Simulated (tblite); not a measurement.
# C3H7FO (SMILES CC(O)CF): GFN1-xTB

What is the electronic atomisation energy of C3H7FO at GFN1-xTB? 

The results are computed with tblite 0.8.0.

17 further runs of the same task are left out: 17 set aside as unsound or not needed.

## Step 1: The system as given

C3H7FO has 12 atoms, charge 0, and is taken as a singlet. As SMILES, `CC(O)CF`. Geometry: optimised at GFN1-xTB. This is one conformer, not always the lowest.

Bond lengths: C1–C2 1.532 Å, C2–O3 1.409 Å, C2–C4 1.530 Å, C4–F5 1.375 Å, C1–H6 1.089 Å, C1–H7 1.090 Å, C1–H8 1.089 Å, C2–H9 1.100 Å, O3–H10 0.968 Å, C4–H11 1.095 Å, C4–H12 1.095 Å. Some angles: C1–C2–O3 111.1°, C1–C2–C4 111.0°, O3–C2–C4 109.4°, C2–C4–F5 108.2°, C1–C2–H9 110.0°, O3–C2–H9 106.6°, C4–C2–H9 108.6°, C2–C1–H6 109.4°, C2–C1–H7 110.0°, C2–C1–H8 110.3°.

## Step 2: The harmonic vibrations at GFN1-xTB

geom.xyz reads:

```xyz
12

C     -0.863840     1.009242     0.198522
C      0.195002    -0.043957     0.538557
O      1.487105     0.517209     0.535186
C      0.144838    -1.211748    -0.449364
F      0.334304    -0.711200    -1.715497
H     -0.761973     1.856121     0.875243
H     -0.726579     1.358332    -0.824468
H     -1.863269     0.587555     0.300059
H      0.024748    -0.434318     1.552542
H      1.715725     0.771047    -0.370152
H     -0.824657    -1.721010    -0.439472
H      0.956296    -1.922274    -0.261953
```

calc.py reads:

```python
import json
import numpy as np
from tblite.interface import Calculator
from tblite.interface import symbols_to_numbers
from ase.data import atomic_masses

symbols = list(map(str, np.loadtxt("geom.xyz", skiprows=2, usecols=0, dtype=str, ndmin=1)))
numbers = np.array(symbols_to_numbers(symbols))
positions = np.loadtxt("geom.xyz", skiprows=2, usecols=(1, 2, 3), ndmin=2) / 0.52917721

calc = Calculator("GFN1-xTB", numbers, positions, charge=0, uhf=0)
calc.set("verbosity", 0)
calc.set("accuracy", 0.01)
sp = calc.singlepoint()
h = 0.005  # bohr
n = positions.size
H, D = np.zeros((n, n)), np.zeros((n, 3))
for a in range(n):
    g, d = [], []
    for sign in (1, -1):
        x = positions.ravel().copy()
        x[a] += sign * h
        calc.update(x.reshape(-1, 3))
        y = calc.singlepoint()
        g.append(y.get('gradient').ravel())
        d.append(y.get('dipole'))
    H[a], D[a] = (g[0] - g[1]) / (2 * h), (d[0] - d[1]) / (2 * h)
mass = np.repeat(atomic_masses[numbers], 3)
H = (H + H.T) / 2 / np.sqrt(np.outer(mass, mass))
# project out translations and rotations
com = positions - atomic_masses[numbers] @ positions / atomic_masses[numbers].sum()
T = [np.tile(v, len(numbers)) for v in np.eye(3)] + [np.cross(com, v).ravel() for v in np.eye(3)]
U, sv, _ = np.linalg.svd((np.array(T) * np.sqrt(mass)).T)
Q = U[:, (sv > 1e-3 * sv.max()).sum():]
w, V = np.linalg.eigh(Q.T @ H @ Q)
freq = np.sign(w) * np.sqrt(np.abs(w)) * 5140.487
inten = (((Q @ V).T / np.sqrt(mass)) @ D) ** 2
inten = inten.sum(axis=1) * 974.88
print(f"E = {sp.get('energy'):.8f} Eh, max gradient {np.abs(sp.get('gradient')).max():.2e} Eh/bohr")
print("mode   frequency/cm^-1   IR/(km/mol)")
for i, (v, s) in enumerate(zip(freq, inten), 1):
    print(f"{i:4d} {v:14.2f} {s:14.3f}")
zpe = freq[freq > 0].sum() / 2 / 219474.63
print(f"imaginary modes: {(freq < -10).sum()}, zero-point energy {zpe:.6f} Eh = {zpe * 27.211386:.4f} eV")
out = {k: np.asarray(sp.get(k)).tolist() for k in ("energy", "gradient", "charges", "dipole", "orbital-energies", "orbital-occupations")}
out.update(symbols=symbols, positions=(positions * 0.529177210903).tolist(), frequencies=freq.tolist(), intensities=inten.tolist(), zpe=zpe)
json.dump(out, open("results.json", "w"))
```

On the command line:

```sh
python calc.py
```

Log:

```text
E = -19.96750330 Eh, max gradient 2.53e-05 Eh/bohr
mode   frequency/cm^-1   IR/(km/mol)
   1          79.28          9.974
   2         185.93          0.394
   3         222.16         16.303
   4         340.55         20.594
   5         365.21        144.181
   6         436.46        116.156
   7         618.94         12.270
   8         852.66          7.734
   9         922.18          2.636
  10         949.53         17.069
  11        1006.65         38.884
  12        1065.83        116.235
  13        1107.76         62.411
  14        1148.77        119.199
  15        1201.59         29.700
  16        1225.76         10.256
  17        1301.00         10.095
  18        1316.88          4.570
  19        1366.47         40.826
  20        1379.93         63.886
  21        1432.63          5.829
  22        1464.38          7.553
  23        1469.35          7.007
  24        2984.90         17.515
  25        3000.40         27.862
  26        3030.14         23.472
  27        3041.46          4.911
  28        3090.13         14.088
  29        3095.07         10.196
  30        3609.75         45.333
imaginary modes: 0, zero-point energy 0.098671 Eh = 2.6850 eV
```

It took 1.5 s on 1 thread of Intel Xeon at 2.50GHz (Skylake/Cascade Lake), shared host.

## Step 3: The C atom: a single-point energy at GFN1-xTB

xtb_job.py reads:

```python
import json
import numpy as np
from tblite.interface import Calculator
from tblite.interface import symbols_to_numbers

geometry = """
C      0.000000     0.000000     0.000000
"""
lines = [l.split() for l in geometry.strip().splitlines()]
symbols = [l[0] for l in lines]
numbers = np.array(symbols_to_numbers(symbols))
positions = np.array([l[1:4] for l in lines], float) / 0.52917721

calc = Calculator("GFN1-xTB", numbers, positions, charge=0, uhf=2)
calc.set("accuracy", 0.1)
calc.add("spin-polarization", 1.0)
result = calc.singlepoint()

print(f"Total energy: {result.get('energy'):.8f} Eh")
eps = np.atleast_2d(result.get("orbital-energies")) * 27.211386
occ = np.atleast_2d(result.get("orbital-occupations"))
filled = occ.sum(axis=0) if eps.shape[0] == 1 else occ[0]
homo = np.nonzero(filled > 0.5)[0].max()
print("  MO   occupation   energy/eV")
for i in range(max(0, homo - 4), min(eps.shape[1], homo + 5)):
    print(f"{i + 1:4d} {filled[i]:10.4f} {eps[0, i]:12.4f}")
mu = result.get("dipole") * 2.541746
print(f"Dipole moment: {np.linalg.norm(mu):.4f} D, components " + " ".join(f"{c:.4f}" for c in mu))
q = result.get("charges")
print("Charges:", " ".join(f"{s}{i + 1}={c:+.4f}" for i, (s, c) in enumerate(zip(symbols, q))))
out = {k: np.asarray(result.get(k)).tolist() for k in ("energy", "gradient", "charges", "dipole", "orbital-energies", "orbital-occupations")}
out.update(symbols=symbols, positions=(positions * 0.529177210903).tolist())
json.dump(out, open("results.json", "w"))
```

Run the same way, it converges to -1.78467 Eh (log not shown).

## Step 4: The F atom: a single-point energy at GFN1-xTB

calc.py reads:

```python
# GFN1-xTB single point with ASE
import json
import numpy as np
from ase import Atoms
from ase.units import Bohr
from tblite.ase import TBLite
from ase.units import kJ, mol as mol_
from ase.units import Debye

atoms = Atoms(["F"], positions=Bohr * np.array([
    [0.000000, 0.000000, 0.000000],
]))
start = atoms.get_positions()

atoms.calc = TBLite(
    method="GFN1-xTB",
    multiplicity=2,
    accuracy=0.1,
    spin_polarization=1.0,
    verbosity=0,
)
print(f"Potential energy: {atoms.get_potential_energy() / (kJ / mol_):.6f} kJ/mol")
print(f"Dipole: {np.linalg.norm(atoms.get_dipole_moment()) / Debye:.4f} D")
print("Charges:", np.round(atoms.get_charges(), 4))
json.dump(dict(energy=atoms.get_potential_energy(), forces=atoms.get_forces().tolist(), dipole=atoms.get_dipole_moment().tolist(), charges=atoms.get_charges().tolist(),
               symbols=atoms.get_chemical_symbols(), start=start.tolist(), final=atoms.positions.tolist()), open("results.json", "w"))
```

Run the same way, it converges to -5.01191 Eh (log not shown).

## Step 5: The H atom: a single-point energy at GFN1-xTB

calc.py reads:

```python
import json
import numpy as np
from ase import Atoms
from tblite.ase import TBLite
from ase.units import Hartree
from ase.units import Debye

atoms = Atoms(
    symbols=["H"],
    positions=[
        [0.000000, 0.000000, 0.000000],
    ],
)
start = atoms.get_positions()

atoms.calc = TBLite(
    method="GFN1-xTB",
    multiplicity=2,
    accuracy=0.1,
    spin_polarization=1.0,
    verbosity=0,
)
print(f"Potential energy: {atoms.get_potential_energy() / Hartree:.6f} Eh")
print(f"Dipole: {np.linalg.norm(atoms.get_dipole_moment()) / Debye:.4f} D")
for a, q in zip(atoms, atoms.get_charges()):
    print(f"{a.symbol}{a.index + 1} {q:+.4f}")
json.dump(dict(energy=atoms.get_potential_energy(), forces=atoms.get_forces().tolist(), dipole=atoms.get_dipole_moment().tolist(), charges=atoms.get_charges().tolist(),
               symbols=atoms.get_chemical_symbols(), start=start.tolist(), final=atoms.positions.tolist()), open("results.json", "w"))
```

Run the same way, it converges to -0.43724 Eh (log not shown).

## Step 6: The O atom: a single-point energy at GFN1-xTB

run.py reads:

```python
import json
import numpy as np
from tblite.interface import Calculator
from tblite.interface import symbols_to_numbers

geometry = """
O      0.000000     0.000000     0.000000
"""
lines = [l.split() for l in geometry.strip().splitlines()]
symbols = [l[0] for l in lines]
numbers = np.array(symbols_to_numbers(symbols))
positions = np.array([l[1:4] for l in lines], float) / 0.52917721

xtb = Calculator("GFN1-xTB", numbers, positions, charge=0, uhf=2)
xtb.set("verbosity", 0)
xtb.set("accuracy", 0.1)
xtb.add("spin-polarization", 1.0)
wfn = xtb.singlepoint()

print(f"E(total): {wfn.get('energy'):.8f} Eh")
eps = np.atleast_2d(wfn.get("orbital-energies")) * 27.211386
occ = np.atleast_2d(wfn.get("orbital-occupations"))
filled = occ.sum(axis=0) if eps.shape[0] == 1 else occ[0]
homo = np.nonzero(filled > 0.5)[0].max()
print(f"HOMO {eps[0, homo]:.4f} eV")
if homo + 1 < eps.shape[1]:
    print(f"LUMO {eps[0, homo + 1]:.4f} eV, gap {eps[0, homo + 1] - eps[0, homo]:.4f} eV")
mu = wfn.get("dipole") * 2.541746
print(f"Dipole moment: {np.linalg.norm(mu):.4f} D, components " + " ".join(f"{c:.4f}" for c in mu))
q = wfn.get("charges")
print("Charges:", " ".join(f"{s}{i + 1}={c:+.4f}" for i, (s, c) in enumerate(zip(symbols, q))))
out = {k: np.asarray(wfn.get(k)).tolist() for k in ("energy", "gradient", "charges", "dipole", "orbital-energies", "orbital-occupations")}
out.update(symbols=symbols, positions=(positions * 0.529177210903).tolist())
json.dump(out, open("results.json", "w"))
```

Run the same way, it converges to -4.40654 Eh (log not shown).

## Step 7: Results

At GFN1-xTB:

| quantity | value |
| --- | --- |
| molecule: total energy | -19.96750 Eh |
| molecule: dipole moment | 1.70 D |
| molecule: HOMO energy | -12.53 eV |
| molecule: LUMO energy | -3.66 eV |
| molecule: HOMO–LUMO gap | 8.87 eV |
| molecule: largest force on an atom | 0.002 eV/Å |
| molecule: lowest harmonic wavenumber | 79 cm⁻¹ |
| molecule: highest harmonic wavenumber | 3610 cm⁻¹ |
| molecule: zero-point energy | 259.1 kJ/mol |
| C atom: total energy | -1.78467 Eh |
| C atom: dipole moment | 0.00 D |
| C atom: HOMO energy (as the program lists it) | -11.29 eV |
| C atom: largest force on an atom | 0.000 eV/Å |
| F atom: total energy | -5.01191 Eh |
| F atom: dipole moment | 0.00 D |
| F atom: largest force on an atom | 0.000 eV/Å |
| H atom: total energy | -0.43724 Eh |
| H atom: dipole moment | 0.00 D |
| H atom: largest force on an atom | 0.000 eV/Å |
| O atom: total energy | -4.40654 Eh |
| O atom: dipole moment | 0.00 D |
| O atom: HOMO energy (as the program lists it) | -19.40 eV |
| O atom: largest force on an atom | 0.000 eV/Å |
| electronic atomisation energy | 58.079 eV |

In words: Taking the molecule apart into free atoms costs 58.08 eV (5604 kJ/mol), before zero-point energy and without spin-orbit coupling. Tight-binding and semi-empirical models aren't fitted to free atoms, so this value can be far from the true one. All 30 modes (molecule) are real, so the shape is a minimum at this level.
